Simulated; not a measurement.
# C3H9Ga, C2H6Ga, CH3Ga and more: relaxing the atoms and harmonic vibrations

The task, for C3H9Ga, C2H6Ga, CH3Ga and more: 9 runs in a chain (relaxing the atoms and harmonic vibrations).

Method: DFT PBE0, Gaussian basis def2-TZVPP, and further levels as typed in the inputs.

## (1) Starting point

Bond lengths: Ga1–C2 1.897 Å, C2–H3 1.109 Å, C2–H4 1.106 Å, C2–H5 1.139 Å, Ga1–C6 1.976 Å, C6–H7 1.091 Å, C6–H8 1.106 Å, C6–H9 1.083 Å, Ga1–C10 2.010 Å, C10–H11 1.054 Å, C10–H12 1.120 Å, C10–H13 1.074 Å. Angles (14 of 21 angles, heavy atoms first): C2–Ga1–C6 121.8°, C2–Ga1–C10 120.2°, C6–Ga1–C10 118.0°, Ga1–C2–H3 110.6°, Ga1–C2–H4 111.0°, Ga1–C2–H5 111.1°, Ga1–C6–H7 107.0°, Ga1–C6–H8 110.0°, Ga1–C6–H9 111.3°, Ga1–C10–H11 106.5°, Ga1–C10–H12 109.7°, Ga1–C10–H13 109.8°, H3–C2–H4 106.5°, H3–C2–H5 106.9°.

Coordinates:

```xyz
13

Ga    0.0358    0.0087    0.0019
C     1.9327   -0.0056   -0.0071
H     2.3283   -0.0125    1.0291
H     2.3205   -0.9183   -0.4973
H     2.3476    0.9262   -0.5140
C    -0.9931    1.6951   -0.0309
H    -1.1454    1.9958    1.0063
H    -0.3966    2.4935   -0.5103
H    -1.9580    1.5575   -0.5025
C    -0.9882   -1.7214   -0.0046
H    -1.1501   -1.9783    1.0051
H    -1.9500   -1.5878   -0.5634
H    -0.4110   -2.4843   -0.4925
```

## (2) Relaxing the atoms: C3H9Ga

input.yaml

```yaml
relax:
  f_tol: 0.001
  max_steps: 200
crystal:
  periodic: [false, false, false]
  atoms:
    - { symbol: Ga, position_ang: [0.03577, 0.00873, 0.00193] }
    - { symbol: C, position_ang: [1.93273, -0.00555, -0.0071] }
    - { symbol: H, position_ang: [2.32835, -0.01254, 1.02912] }
    - { symbol: H, position_ang: [2.32046, -0.91828, -0.49731] }
    - { symbol: H, position_ang: [2.34763, 0.9262, -0.514] }
    - { symbol: C, position_ang: [-0.99309, 1.69511, -0.03093] }
    - { symbol: H, position_ang: [-1.14535, 1.99576, 1.0063] }
    - { symbol: H, position_ang: [-0.39664, 2.49351, -0.51027] }
    - { symbol: H, position_ang: [-1.95795, 1.55752, -0.5025] }
    - { symbol: C, position_ang: [-0.98821, -1.7214, -0.0046] }
    - { symbol: H, position_ang: [-1.1501, -1.97826, 1.00512] }
    - { symbol: H, position_ang: [-1.95001, -1.58785, -0.56338] }
    - { symbol: H, position_ang: [-0.411, -2.48426, -0.49252] }
basis:
  gaussian: { orbitals: def2-TZVPP }
hamiltonian:
  xc: pbe0
```

Launch:

```sh
$ dft run input.yaml --threads 8 --pin off --max-ram 24576MiB --backend cpu --events-out ev --progress --plain --runs-dir out
```

What it wrote:

```text
Warning: RAYON_NUM_THREADS=8 ignored (pool sized by the plan → 8); use --threads N
The last accepted step is kept in <dir> (removed where the run ends without a failure and the disk answers)
Engine: dft, x86_64-unknown-linux-gnu
Functional definition: PBE0
  parameter a = 0.25
  parameter kappa = 0.804
  parameter beta = 0.06672455060314922
  exchange = (1 - a)*pbe_x(kappa = kappa, mu = beta*pi^2/3) + a*exact_x
  correlation = pbe_c(beta = beta)
1484 factors; their error is unknown
mean field evaluation 1: about -55610.4847 eV, gradient 8.6e1 eV
mean field evaluation 2: about -55605.6467 eV, gradient 9.5e1 eV
mean field evaluation 4: about -55626.1175 eV, gradient 4.1e0 eV
mean field evaluation 8: about -55626.1357 eV, gradient 9.9e-2 eV
mean field evaluation 16: about -55626.3112 eV, gradient 4.2e-5 eV
mean field -55626.31115532 eV, -2044.2292300903 hartree, gradient 4.2e-5 eV, S^2 0.000000; 0 other end points of the search recorded, 0 dependent functions left out
the calculation of the forces begins
reference -55626.31119113 eV, -2044.2292314060 hartree; 29, 29 occupied and 238, 238 virtual orbitals, 1484 factors
relax step   1: F+E_penalty+E_count = -55626.31115532 eV  Δ(F+E_penalty+E_count) = +0.000e0 eV  max|allowed force component| = 1.910e0 eV/Å  Δτ_max = 0.0000 Å  (27 SCF iters, accepted)
these checks for a lower state are left out or cut short: starts, cluster_reference, orbital_swaps, neighbouring_geometries, increment
1484 factors; their error is unknown
mean field -55626.47693188 eV, -2044.2353222662 hartree, gradient 2.2e-5 eV, S^2 0.000000; 0 other end points of the search recorded, 0 dependent functions left out
the calculation of the forces begins
reference -55626.47696791 eV, -2044.2353235902 hartree; 29, 29 occupied and 238, 238 virtual orbitals, 1484 factors
relax step   2: F+E_penalty+E_count = -55626.47693188 eV  Δ(F+E_penalty+E_count) = -1.658e-1 eV  max|allowed force component| = 8.489e-1 eV/Å  Δτ_max = 0.0666 Å  (29 SCF iters, accepted)
these checks for a lower state are left out or cut short: starts, cluster_reference, orbital_swaps, neighbouring_geometries, increment
1484 factors; their error is unknown
mean field -55626.48450561 eV, -2044.2356005958 hartree, gradient 2.1e-5 eV, S^2 0.000000; 0 other end points of the search recorded, 0 dependent functions left out
the calculation of the forces begins
reference -55626.48454167 eV, -2044.2356019210 hartree; 29, 29 occupied and 238, 238 virtual orbitals, 1484 factors
relax step   3: F+E_penalty+E_count = -55626.48450561 eV  Δ(F+E_penalty+E_count) = -7.574e-3 eV  max|allowed force component| = 3.382e-1 eV/Å  Δτ_max = 0.0875 Å  (29 SCF iters, accepted)
[... from here on, the SCF cycles and remarks between the steps are left out ...]
relax step   4: F+E_penalty+E_count = -55626.49940447 eV  Δ(F+E_penalty+E_count) = -1.490e-2 eV  max|allowed force component| = 1.073e-1 eV/Å  Δτ_max = 0.0686 Å  (29 SCF iters, accepted)
relax step   5: F+E_penalty+E_count = -55626.50075604 eV  Δ(F+E_penalty+E_count) = -1.352e-3 eV  max|allowed force component| = 6.610e-3 eV/Å  Δτ_max = 0.0110 Å  (30 SCF iters, accepted)
relax step   6: F+E_penalty+E_count = -55626.50076711 eV  Δ(F+E_penalty+E_count) = -1.106e-5 eV  max|allowed force component| = 1.110e-3 eV/Å  Δτ_max = 0.0028 Å  (31 SCF iters, accepted)
relax step   7: F+E_penalty+E_count = -55626.50076890 eV  Δ(F+E_penalty+E_count) = -1.790e-6 eV  max|allowed force component| = 2.296e-4 eV/Å  Δτ_max = 0.0017 Å  (31 SCF iters, accepted)
relax step   8: F+E_penalty+E_count = -55626.50077096 eV  Δ(F+E_penalty+E_count) = -2.066e-6 eV  max|allowed force component| = 5.509e-4 eV/Å  Δτ_max = 0.0038 Å  (31 SCF iters, accepted)
relax step   9: F+E_penalty+E_count = -55626.50077439 eV  Δ(F+E_penalty+E_count) = -3.429e-6 eV  max|allowed force component| = 1.786e-3 eV/Å  Δτ_max = 0.0067 Å  (30 SCF iters, accepted)
relax step  10: F+E_penalty+E_count = -55626.50072408 eV  Δ(F+E_penalty+E_count) = +5.031e-5 eV  max|allowed force component| = 3.661e-2 eV/Å  Δτ_max = 0.0420 Å  (29 SCF iters, rejected (line search))
relax step  11: F+E_penalty+E_count = -55626.50078592 eV  Δ(F+E_penalty+E_count) = -1.153e-5 eV  max|allowed force component| = 3.680e-3 eV/Å  Δτ_max = 0.0128 Å  (30 SCF iters, accepted)
relax step  12: F+E_penalty+E_count = -55626.50079826 eV  Δ(F+E_penalty+E_count) = -1.234e-5 eV  max|allowed force component| = 1.281e-2 eV/Å  Δτ_max = 0.0134 Å  (30 SCF iters, accepted)
relax step  13: F+E_penalty+E_count = -55626.50081363 eV  Δ(F+E_penalty+E_count) = -1.537e-5 eV  max|allowed force component| = 2.006e-2 eV/Å  Δτ_max = 0.0118 Å  (30 SCF iters, accepted)
relax step  14: F+E_penalty+E_count = -55626.50084306 eV  Δ(F+E_penalty+E_count) = -2.943e-5 eV  max|allowed force component| = 2.734e-2 eV/Å  Δτ_max = 0.0160 Å  (29 SCF iters, accepted)
relax step  15: F+E_penalty+E_count = -55626.50089020 eV  Δ(F+E_penalty+E_count) = -4.714e-5 eV  max|allowed force component| = 3.183e-2 eV/Å  Δτ_max = 0.0176 Å  (29 SCF iters, accepted)
relax step  16: F+E_penalty+E_count = -55626.50096366 eV  Δ(F+E_penalty+E_count) = -7.345e-5 eV  max|allowed force component| = 3.671e-2 eV/Å  Δτ_max = 0.0227 Å  (29 SCF iters, accepted)
relax step  17: F+E_penalty+E_count = -55626.50105299 eV  Δ(F+E_penalty+E_count) = -8.934e-5 eV  max|allowed force component| = 4.126e-2 eV/Å  Δτ_max = 0.0216 Å  (29 SCF iters, accepted)
relax step  18: F+E_penalty+E_count = -55626.50116657 eV  Δ(F+E_penalty+E_count) = -1.136e-4 eV  max|allowed force component| = 4.685e-2 eV/Å  Δτ_max = 0.0235 Å  (29 SCF iters, accepted)
relax step  19: F+E_penalty+E_count = -55626.50129987 eV  Δ(F+E_penalty+E_count) = -1.333e-4 eV  max|allowed force component| = 4.966e-2 eV/Å  Δτ_max = 0.0214 Å  (29 SCF iters, accepted)
relax step  20: F+E_penalty+E_count = -55626.50146513 eV  Δ(F+E_penalty+E_count) = -1.653e-4 eV  max|allowed force component| = 5.412e-2 eV/Å  Δτ_max = 0.0260 Å  (29 SCF iters, accepted)
relax step  21: F+E_penalty+E_count = -55626.50164601 eV  Δ(F+E_penalty+E_count) = -1.809e-4 eV  max|allowed force component| = 5.332e-2 eV/Å  Δτ_max = 0.0207 Å  (29 SCF iters, accepted)
relax step  22: F+E_penalty+E_count = -55626.50188146 eV  Δ(F+E_penalty+E_count) = -2.354e-4 eV  max|allowed force component| = 5.732e-2 eV/Å  Δτ_max = 0.0315 Å  (28 SCF iters, accepted)
relax step  23: F+E_penalty+E_count = -55626.50211033 eV  Δ(F+E_penalty+E_count) = -2.289e-4 eV  max|allowed force component| = 5.396e-2 eV/Å  Δτ_max = 0.0197 Å  (29 SCF iters, accepted)
relax step  24: F+E_penalty+E_count = -55626.50247306 eV  Δ(F+E_penalty+E_count) = -3.627e-4 eV  max|allowed force component| = 5.195e-2 eV/Å  Δτ_max = 0.0346 Å  (28 SCF iters, accepted)
relax step  25: F+E_penalty+E_count = -55626.50277801 eV  Δ(F+E_penalty+E_count) = -3.049e-4 eV  max|allowed force component| = 4.855e-2 eV/Å  Δτ_max = 0.0271 Å  (29 SCF iters, accepted)
relax step  26: F+E_penalty+E_count = -55626.50328319 eV  Δ(F+E_penalty+E_count) = -5.052e-4 eV  max|allowed force component| = 6.029e-3 eV/Å  Δτ_max = 0.0251 Å  (29 SCF iters, accepted)
relax step  27: F+E_penalty+E_count = -55626.50360383 eV  Δ(F+E_penalty+E_count) = -3.206e-4 eV  max|allowed force component| = 2.477e-2 eV/Å  Δτ_max = 0.0399 Å  (28 SCF iters, accepted)
relax step  28: F+E_penalty+E_count = -55626.50369049 eV  Δ(F+E_penalty+E_count) = -8.666e-5 eV  max|allowed force component| = 4.549e-2 eV/Å  Δτ_max = 0.0367 Å  (28 SCF iters, accepted)
relax step  29: F+E_penalty+E_count = -55626.50393251 eV  Δ(F+E_penalty+E_count) = -2.420e-4 eV  max|allowed force component| = 1.960e-2 eV/Å  Δτ_max = 0.0016 Å  (31 SCF iters, accepted)
relax step  30: F+E_penalty+E_count = -55626.50403592 eV  Δ(F+E_penalty+E_count) = -1.034e-4 eV  max|allowed force component| = 7.917e-4 eV/Å  Δτ_max = 0.0086 Å  (30 SCF iters, accepted)
relax step  31: F+E_penalty+E_count = -55626.50419568 eV  Δ(F+E_penalty+E_count) = -1.598e-4 eV  max|allowed force component| = 8.068e-3 eV/Å  Δτ_max = 0.0273 Å  (29 SCF iters, accepted)
relax step  32: F+E_penalty+E_count = -55626.50097812 eV  Δ(F+E_penalty+E_count) = +3.218e-3 eV  max|allowed force component| = 1.481e-1 eV/Å  Δτ_max = 0.1013 Å  (28 SCF iters, rejected (line search))
relax step  33: F+E_penalty+E_count = -55626.50412565 eV  Δ(F+E_penalty+E_count) = +7.002e-5 eV  max|allowed force component| = 5.104e-2 eV/Å  Δτ_max = 0.0048 Å  (31 SCF iters, rejected (line search))
relax step  34: F+E_penalty+E_count = -55626.50421517 eV  Δ(F+E_penalty+E_count) = -1.950e-5 eV  max|allowed force component| = 2.076e-3 eV/Å  Δτ_max = 0.0023 Å  (31 SCF iters, accepted)
relax step  35: F+E_penalty+E_count = -55626.50427913 eV  Δ(F+E_penalty+E_count) = -6.395e-5 eV  max|allowed force component| = 3.819e-3 eV/Å  Δτ_max = 0.0132 Å  (29 SCF iters, accepted)
relax step  36: F+E_penalty+E_count = -55626.49760734 eV  Δ(F+E_penalty+E_count) = +6.672e-3 eV  max|allowed force component| = 2.050e-1 eV/Å  Δτ_max = 0.1263 Å  (28 SCF iters, rejected (line search))
relax step  37: F+E_penalty+E_count = -55626.50429968 eV  Δ(F+E_penalty+E_count) = -2.055e-5 eV  max|allowed force component| = 1.025e-2 eV/Å  Δτ_max = 0.0057 Å  (30 SCF iters, accepted)
relax step  38: F+E_penalty+E_count = -55626.50435892 eV  Δ(F+E_penalty+E_count) = -5.925e-5 eV  max|allowed force component| = 1.769e-2 eV/Å  Δτ_max = 0.0188 Å  (29 SCF iters, accepted)
relax step  39: F+E_penalty+E_count = -55626.50440210 eV  Δ(F+E_penalty+E_count) = -4.317e-5 eV  max|allowed force component| = 2.051e-2 eV/Å  Δτ_max = 0.0252 Å  (29 SCF iters, accepted)
relax step  40: F+E_penalty+E_count = -55626.50443950 eV  Δ(F+E_penalty+E_count) = -3.740e-5 eV  max|allowed force component| = 8.615e-3 eV/Å  Δτ_max = 0.0036 Å  (30 SCF iters, accepted)
relax step  41: F+E_penalty+E_count = -55626.50446531 eV  Δ(F+E_penalty+E_count) = -2.581e-5 eV  max|allowed force component| = 4.683e-3 eV/Å  Δτ_max = 0.0120 Å  (30 SCF iters, accepted)
relax step  42: F+E_penalty+E_count = -55626.50447627 eV  Δ(F+E_penalty+E_count) = -1.097e-5 eV  max|allowed force component| = 5.737e-3 eV/Å  Δτ_max = 0.0157 Å  (29 SCF iters, accepted)
these checks for a lower state are left out or cut short: starts, cluster_reference, orbital_swaps, neighbouring_geometries, increment
1484 factors; their error is unknown
mean field -55626.50447954 eV, -2044.2363346243 hartree, gradient 2.2e-5 eV, S^2 0.000000; 0 other end points of the search recorded, 0 dependent functions left out
the calculation of the forces begins
reference -55626.50451553 eV, -2044.2363359468 hartree; 29, 29 occupied and 238, 238 virtual orbitals, 1484 factors
relax step  43: F+E_penalty+E_count = -55626.50447954 eV  Δ(F+E_penalty+E_count) = -3.270e-6 eV  max|allowed force component| = 8.866e-4 eV/Å  Δτ_max = 0.0049 Å  (30 SCF iters, accepted)
1484 factors; their error is unknown
mean field evaluation 320: about -55605.8524 eV, gradient 9.5e1 eV
mean field -55626.50447954 eV, -2044.2363346243 hartree, gradient 2.2e-5 eV, S^2 0.000000; 1 other end points of the search recorded, 0 dependent functions left out
the calculation of the forces begins
reference -55626.50451553 eV, -2044.2363359468 hartree; 29, 29 occupied and 238, 238 virtual orbitals, 1484 factors
Total energy: -55626.50451553 eV, -2044.2363359468 hartree
Atom 0 at    -0.002200    -0.002365    -0.006276 Å, force     0.000317     0.000209     0.000534 eV/Å
Atom 1 at     1.974785     0.010478    -0.008089 Å, force    -0.000082    -0.000369    -0.000041 eV/Å
Atom 2 at     2.355455    -0.505758     0.877751 Å, force    -0.000237     0.000433    -0.000819 eV/Å
Atom 3 at     2.355994    -0.536143    -0.875091 Å, force    -0.000028     0.000578     0.000778 eV/Å
Atom 4 at     2.393461     1.017138    -0.024685 Å, force    -0.000169    -0.000756    -0.000004 eV/Å
Atom 5 at    -1.001769     1.703338    -0.003424 Å, force     0.000203     0.000088    -0.000075 eV/Å
Atom 6 at    -0.745904     2.287809     0.884898 Å, force    -0.000237    -0.000591    -0.000887 eV/Å
Atom 7 at    -0.718201     2.310054    -0.867850 Å, force    -0.000477    -0.000495     0.000775 eV/Å
Atom 8 at    -2.082878     1.562588    -0.021301 Å, force     0.000569     0.000416    -0.000028 eV/Å
Atom 9 at    -0.979394    -1.720989    -0.007054 Å, force    -0.000076     0.000372    -0.000569 eV/Å
Atom 10 at    -1.657787    -1.772576     0.848921 Å, force     0.000371    -0.000051    -0.000354 eV/Å
Atom 11 at    -1.601817    -1.798259    -0.903111 Å, force     0.000204    -0.000184     0.000656 eV/Å
Atom 12 at    -0.317155    -2.586623     0.025171 Å, force    -0.000359     0.000350     0.000033 eV/Å
Dipole moment:    -0.000048    -0.000014    -0.000009 e Å
```

Wall time 4.7 min (8 threads of Intel Xeon Platinum 8259CL at 2.50GHz (Skylake/Cascade Lake), shared host); peak memory 0.87 GiB.

The steps of the relaxation:

```csv
step,energy from step 1 (eV),largest force component (eV/Å)
1,0.0000,1.9096
2,-0.1658,0.8489
3,-0.1734,0.3382
4,-0.1882,0.1073
5,-0.1896,0.0066
6,-0.1896,0.0011
7,-0.1896,0.0002
8,-0.1896,0.0006
9,-0.1896,0.0018
10,-0.1896,0.0366
11,-0.1896,0.0037
12,-0.1896,0.0128
13,-0.1897,0.0201
14,-0.1897,0.0273
15,-0.1897,0.0318
16,-0.1898,0.0367
17,-0.1899,0.0413
18,-0.1900,0.0468
19,-0.1901,0.0497
20,-0.1903,0.0541
21,-0.1905,0.0533
22,-0.1907,0.0573
23,-0.1910,0.0540
24,-0.1913,0.0520
25,-0.1916,0.0485
26,-0.1921,0.0060
27,-0.1924,0.0248
28,-0.1925,0.0455
29,-0.1928,0.0196
30,-0.1929,0.0008
31,-0.1930,0.0081
32,-0.1898,0.1481
33,-0.1930,0.0510
34,-0.1931,0.0021
35,-0.1931,0.0038
36,-0.1865,0.2050
37,-0.1931,0.0103
38,-0.1932,0.0177
39,-0.1932,0.0205
40,-0.1933,0.0086
41,-0.1933,0.0047
42,-0.1933,0.0057
43,-0.1933,0.0009
```

Step 1 is the start. Steps 10, 32, 33, 36 were tried and not accepted.

Before: Bond lengths: Ga1–C2 1.897 Å, C2–H3 1.109 Å, C2–H4 1.106 Å, C2–H5 1.139 Å, Ga1–C6 1.976 Å, C6–H7 1.091 Å, C6–H8 1.106 Å, C6–H9 1.083 Å, Ga1–C10 2.010 Å, C10–H11 1.054 Å, C10–H12 1.120 Å, C10–H13 1.074 Å. Angles (14 of 21 angles, heavy atoms first): C2–Ga1–C6 121.8°, C2–Ga1–C10 120.2°, C6–Ga1–C10 118.0°, Ga1–C2–H3 110.6°, Ga1–C2–H4 111.0°, Ga1–C2–H5 111.1°, Ga1–C6–H7 107.0°, Ga1–C6–H8 110.0°, Ga1–C6–H9 111.3°, Ga1–C10–H11 106.5°, Ga1–C10–H12 109.7°, Ga1–C10–H13 109.8°, H3–C2–H4 106.5°, H3–C2–H5 106.9°.

After: Bond lengths: Ga1–C2 1.977 Å, C2–H3 1.094 Å, C2–H4 1.094 Å, C2–H5 1.090 Å, Ga1–C6 1.977 Å, C6–H7 1.094 Å, C6–H8 1.094 Å, C6–H9 1.090 Å, Ga1–C10 1.977 Å, C10–H11 1.093 Å, C10–H12 1.094 Å, C10–H13 1.090 Å. Angles (14 of 21 angles, heavy atoms first): C2–Ga1–C6 120.0°, C2–Ga1–C10 120.0°, C6–Ga1–C10 120.0°, Ga1–C2–H3 110.1°, Ga1–C2–H4 110.2°, Ga1–C2–H5 113.0°, Ga1–C6–H7 110.1°, Ga1–C6–H8 110.3°, Ga1–C6–H9 112.9°, Ga1–C10–H11 110.3°, Ga1–C10–H12 110.1°, Ga1–C10–H13 112.9°, H3–C2–H4 106.6°, H3–C2–H5 108.3°.

## (3) Harmonic vibrations

It takes the final geometry of step 2.

input.yaml

```yaml
crystal:
  periodic: [false, false, false]
  atoms:
    - { symbol: Ga, position_ang: [-0.00220025, -0.00236461, -0.00627581] }
    - { symbol: C, position_ang: [1.97478537, 0.01047762, -0.00808877] }
    - { symbol: H, position_ang: [2.35545494, -0.50575826, 0.87775066] }
    - { symbol: H, position_ang: [2.35599443, -0.53614261, -0.875091] }
    - { symbol: H, position_ang: [2.39346134, 1.01713786, -0.02468548] }
    - { symbol: C, position_ang: [-1.00176932, 1.7033378, -0.00342356] }
    - { symbol: H, position_ang: [-0.74590376, 2.28780902, 0.88489811] }
    - { symbol: H, position_ang: [-0.7182014, 2.31005352, -0.8678505] }
    - { symbol: H, position_ang: [-2.08287839, 1.5625877, -0.02130089] }
    - { symbol: C, position_ang: [-0.97939396, -1.72098939, -0.00705388] }
    - { symbol: H, position_ang: [-1.65778662, -1.77257649, 0.84892115] }
    - { symbol: H, position_ang: [-1.60181724, -1.79825871, -0.90311058] }
    - { symbol: H, position_ang: [-0.31715512, -2.58662345, 0.02517053] }
basis:
  gaussian: { orbitals: def2-TZVPP }
hamiltonian:
  xc: pbe0
phonons: {}
```

Launch:

```sh
$ dft run input.yaml --threads 8 --pin off --max-ram 24576MiB --backend cpu --events-out ev --progress --plain --runs-dir out
```

What it wrote, cut to the lines that bear on the results:

```text
Warning: RAYON_NUM_THREADS=8 ignored (pool sized by the plan → 8); use --threads N
[...]
[... 1 set-up line as earlier in the session ...]
[...]
1484 factors; their error is unknown
[...]
mean field -55626.50447886 eV, -2044.2363345990 hartree, gradient 1.9e-5 eV, S^2 0.000000; 0 other end points of the search recorded, 0 dependent functions left out
[...]
reference -55626.50451482 eV, -2044.2363359208 hartree; 29, 29 occupied and 238, 238 virtual orbitals, 1484 factors
[...]
reference -55626.50444709 eV, -2044.2363334316 hartree; 29, 29 occupied and 238, 238 virtual orbitals, 1484 factors
[...]
1484 factors; their error is unknown
mean field -55626.50440765 eV, -2044.2363319824 hartree, gradient 1.7e-6 eV, S^2 0.000000; 0 other end points of the search recorded, 0 dependent functions left out
[...]
reference -55626.50444363 eV, -2044.2363333043 hartree; 29, 29 occupied and 238, 238 virtual orbitals, 1484 factors
[...]
1484 factors; their error is unknown
[...]
```

## (4) The log goes on: Ga3-vib

The log, continued, cut to the lines that bear on the results:

```text
mean field -55626.50445465 eV, -2044.2363337096 hartree, gradient 1.7e-6 eV, S^2 0.000000; 0 other end points of the search recorded, 0 dependent functions left out
[...]
reference -55626.50449063 eV, -2044.2363350316 hartree; 29, 29 occupied and 238, 238 virtual orbitals, 1484 factors
[...]
1484 factors; their error is unknown
[...]
reference -55626.50450144 eV, -2044.2363354291 hartree; 29, 29 occupied and 238, 238 virtual orbitals, 1484 factors
[...]
1484 factors; their error is unknown
mean field -55626.50446559 eV, -2044.2363341116 hartree, gradient 1.7e-6 eV, S^2 0.000000; 0 other end points of the search recorded, 0 dependent functions left out
[...]
reference -55626.50450156 eV, -2044.2363354335 hartree; 29, 29 occupied and 238, 238 virtual orbitals, 1484 factors
```

## (5) The output, continued: Ga3-vib

The log, continued, cut to the lines that bear on the results:

```text
[...]
1484 factors; their error is unknown
mean field -55626.50433960 eV, -2044.2363294814 hartree, gradient 1.7e-6 eV, S^2 0.000000; 0 other end points of the search recorded, 0 dependent functions left out
[...]
reference -55626.50437557 eV, -2044.2363308033 hartree; 29, 29 occupied and 238, 238 virtual orbitals, 1484 factors
[...]
1484 factors; their error is unknown
[...]
Atom 12 at    -0.317155    -2.586623     0.025171 Å, force    -0.000374     0.000352     0.000028 eV/Å
Dipole moment:    -0.000050    -0.000012    -0.000009 e Å
Vibrations: 23.87 25.47 45.16 150.19 150.24 156.65 524.36 577.50 577.54 613.31 613.36 658.80 738.19 769.45 769.51 1221.55 1221.60 1225.59 1445.92 1445.96 1447.80 1449.73 1449.81 1451.83 3039.97 3040.04 3041.52 3113.50 3113.59 3113.80 3141.60 3141.71 3141.74 cm⁻¹, zero-point energy 2.891363 eV
```

Wall time 7.5 min (8 threads of Intel Xeon Platinum 8259CL at 2.50GHz (Skylake/Cascade Lake), shared host); peak memory 0.88 GiB.

Harmonic frequencies from the force constants, with rigid motions projected out (i: imaginary):

```
mode  cm⁻¹
   1    24
   2    25
   3    45
   4   150
   5   150
   6   157
   7   525
   8   578
   9   578
  10   613
  11   613
  12   659
  13   739
  14   770
  15   770
  16  1222
  17  1222
  18  1226
  19  1446
  20  1446
  21  1448
  22  1450
  23  1450
  24  1452
  25  3040
  26  3040
  27  3042
  28  3114
  29  3114
  30  3114
  31  3142
  32  3142
  33  3142
```

[end of part 1 of 2]
